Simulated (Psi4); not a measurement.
# B2PLYP/cc-pVDZ (density fitting for correlation) run of SiCNClF2 (SMILES N#C[Si](F)(F)Cl)

Aim: the vertical ionisation energy of SiCNClF2 at B2PLYP/cc-pVDZ (density fitting for correlation), from 2 runs. The job is set up through a Python script.

The results are computed with Psi4 1.11.

6 further runs of the same task are left out: 2 that didn't finish, 4 set aside as unsound or not needed.

### 1 The molecule

SiCNClF2: 6 atoms, total charge 0, spin state singlet. As SMILES, `N#C[Si](F)(F)Cl`. Geometry: relaxed at PBE0-D4/def2-TZVP.

Bond lengths: N1–C2 1.150 Å, C2–Si3 1.827 Å, Si3–F4 1.567 Å, Si3–F5 1.567 Å, Si3–Cl6 1.998 Å. Angles: N1–C2–Si3 179.1°, C2–Si3–F4 108.2°, C2–Si3–F5 108.2°, C2–Si3–Cl6 110.3°, F4–Si3–F5 108.8°, F4–Si3–Cl6 110.6°, F5–Si3–Cl6 110.6°.

### 2 The energy at B2PLYP/cc-pVDZ (density fitting for correlation)

Contents of run.py:

```python
import psi4

psi4.set_memory('2200 MB')
psi4.set_num_threads(1)
psi4.set_output_file('cclf2nsi.out', False)

m = psi4.geometry("""
0 1
N      1.925400    -1.092200     1.077400
C      1.030100    -0.609300     0.540000
Si    -0.394400     0.176700    -0.290300
F     -1.487900    -0.920300    -0.527700
F      0.087600     0.719200    -1.679000
Cl    -1.118900     1.661900     0.833400
symmetry c1
""")

options = {'basis': 'cc-pVDZ', 'puream': True, 'e_convergence': 1e-09, 'd_convergence': 1e-08, 'scf_type': 'pk', 'dft_radial_points': 99, 'dft_spherical_points': 590, 'num_frozen_docc': 14}
psi4.set_options(options)

result, w = psi4.energy('B2PLYP', return_wfn=True)
print(f'total energy {result:.8f} hartree = {result * 27.211386:.5f} eV')
```

On the command line:

```
$ python run.py
```

cclf2nsi.out:

```text
[...]
  Running in c1 symmetry.
[...]
  Nuclear repulsion =  351.977762816507550
[...]
  Multiplicity = 1
[...]
  Nalpha       = 31
  Nbeta        = 31
[...]
    Number of basis functions: 92
[...]
   @RKS iter   1: -1041.49815275510923   -6.40339e-01   5.99724e-03 DIIS/ADIIS
[...]
   @RKS iter  11: -1041.62250087831171   -1.34150e-11   8.67463e-09 DIIS
[...]
    Orbital Energies [Eh]
    ---------------------
    Doubly Occupied:
       1A   -102.964073     2A    -67.432705     3A    -25.417529
       4A    -25.417490     5A    -14.902064     6A    -10.683927
       7A     -9.964016     8A     -7.602166     9A     -7.597209
      10A     -7.597196    11A     -5.810745    12A     -4.066675
      13A     -4.065825    14A     -4.064166    15A     -1.431011
      16A     -1.410038    17A     -1.075956    18A     -1.001813
      19A     -0.739675    20A     -0.652683    21A     -0.637133
      22A     -0.612229    23A     -0.575703    24A     -0.575081
      25A     -0.559960    26A     -0.517932    27A     -0.474316
      28A     -0.451336    29A     -0.444296    30A     -0.433790
      31A     -0.426743
[...]
  @RKS Final Energy: -1041.62250087831171
   => Energetics <=
    Nuclear Repulsion Energy =            351.9777628165075498
    One-Electron Energy =               -2139.7686254195409674
    Two-Electron Energy =                 785.5895807724007227
    DFT Exchange-Correlation Energy =     -39.4212190476789814
    Empirical Dispersion Energy =           0.0000000000000000
    VV10 Nonlocal Energy =                  0.0000000000000000
    Total Energy =                      -1041.6225008783117119
[...]
 Multipole Moments:
 ------------------------------------------------------------------------------------
     Multipole            Electronic (a.u.)      Nuclear  (a.u.)        Total (a.u.)
 ------------------------------------------------------------------------------------
 L = 1.  Multiply by 2.5417464519 to convert [e a0] to [Debye]
 Dipole X            :         -2.0596414            1.5101730           -0.5494684
 Dipole Y            :          0.9783940           -0.5214814            0.4569125
 Dipole Z            :         -1.4257479            1.3238881           -0.1018598
 Magnitude           :                                                    0.7218449
[...]
```

The script printed:

```text
total energy -1041.90868613 hartree = -28351.77943 eV
```

Wall time 15 s (1 thread of Intel Xeon 6975P-C (Granite Rapids), shared host); peak memory 1.1 GiB.

### 3 The doublet cation, same level

Contents of calc.py:

```python
import psi4

psi4.set_memory('2200 MB')
psi4.set_num_threads(1)
psi4.core.set_output_file('psi4.out', False)

molecule = psi4.geometry("""
1 2
N      1.925400    -1.092200     1.077400
C      1.030100    -0.609300     0.540000
Si    -0.394400     0.176700    -0.290300
F     -1.487900    -0.920300    -0.527700
F      0.087600     0.719200    -1.679000
Cl    -1.118900     1.661900     0.833400
units angstrom
symmetry c1
no_reorient
no_com
""")

psi4.set_options({
    'reference': 'uks',
    'puream': True,
    'e_convergence': 1e-09,
    'd_convergence': 1e-08,
    'scf_type': 'pk',
    'dft_radial_points': 99,
    'dft_spherical_points': 590,
    'num_frozen_docc': 14,
    'maxiter': 100,
})

E, wfn = psi4.energy('b2plyp/cc-pVDZ', molecule=molecule, return_wfn=True)
print('E =', round(E, 9))
```

On the command line:

```
$ python calc.py
```

psi4.out:

```text
[...]
  Running in c1 symmetry.
[...]
  Nuclear repulsion =  351.977762816507550
[...]
  Multiplicity = 2
[...]
  Nalpha       = 31
  Nbeta        = 30
[...]
    Number of basis functions: 92
[...]
   @UKS iter   1: -1040.95989631022962   -1.02082e-01   6.61503e-03 ADIIS/DIIS
[...]
   @UKS iter  24: -1041.15410944093014   -7.91260e-11   8.59349e-09 DIIS
[...]
   @S^2 Observed:                7.802626678E-01
[...]
    Orbital Energies [Eh]
    ---------------------
    Alpha Occupied:
       1A   -103.246640     2A    -67.653305     3A    -25.608760
       4A    -25.608723     5A    -15.209388     6A    -10.987606
       7A    -10.243664     8A     -7.886835     9A     -7.878613
      10A     -7.873742    11A     -6.031302    12A     -4.286531
      13A     -4.286385    14A     -4.285528    15A     -1.619302
      16A     -1.597662    17A     -1.393727    18A     -1.271861
      19A     -0.974125    20A     -0.862716    21A     -0.823446
      22A     -0.817116    23A     -0.779237    24A     -0.766539
      25A     -0.763788    26A     -0.746942    27A     -0.743969
      28A     -0.731428    29A     -0.717416    30A     -0.715187
      31A     -0.686096
[...]
  @UKS Final Energy: -1041.15410944093014
   => Energetics <=
    Nuclear Repulsion Energy =            351.9777628165075498
    One-Electron Energy =               -2124.9992098367702056
    Two-Electron Energy =                 771.1046547610474136
    DFT Exchange-Correlation Energy =     -39.2373171817148432
    Empirical Dispersion Energy =           0.0000000000000000
    VV10 Nonlocal Energy =                  0.0000000000000000
    Total Energy =                      -1041.1541094409301422
[...]
 Multipole Moments:
 ------------------------------------------------------------------------------------
     Multipole            Electronic (a.u.)      Nuclear  (a.u.)        Total (a.u.)
 ------------------------------------------------------------------------------------
 L = 1.  Multiply by 2.5417464519 to convert [e a0] to [Debye]
 Dipole X            :         32.9225737          -33.0460187           -0.1234450
 Dipole Y            :        -32.3788538           33.2875257            0.9086719
 Dipole Z            :         -0.8165617            1.9371583            1.1205965
 Magnitude           :                                                    1.4479847
[...]
```

Standard output:

```text
E = -1041.434665411
```

Run time: 28 s. Hardware: 1 thread of Intel Xeon 6975P-C (Granite Rapids), shared host; peak memory 1.1 GiB.

### 4 Results

Level: B2PLYP/cc-pVDZ (density fitting for correlation), 14 core orbitals frozen.

```
                                                                quantity           value
                                          singlet SiCNClF2: total energy  -1041.90869 Eh
                     singlet SiCNClF2: HOMO energy (SCF part's orbitals)       -11.61 eV
                     singlet SiCNClF2: LUMO energy (SCF part's orbitals)         0.31 eV
                   singlet SiCNClF2: HOMO–LUMO gap (SCF part's orbitals)        11.92 eV
                                            doublet cation: total energy  -1041.43467 Eh
doublet cation: HOMO energy (SCF part's orbitals) (highest over α and β)       -17.19 eV
 doublet cation: LUMO energy (SCF part's orbitals) (lowest over α and β)       -13.88 eV
                                                    doublet cation: ⟨S²⟩           0.780
                      vertical ionisation energy (to the doublet cation)       12.899 eV
```

The vertical ionisation energy comes to 12.90 eV (1245 kJ/mol). −ε(HOMO) before ionisation, 11.61 eV, is 1.29 eV below this ionisation energy.
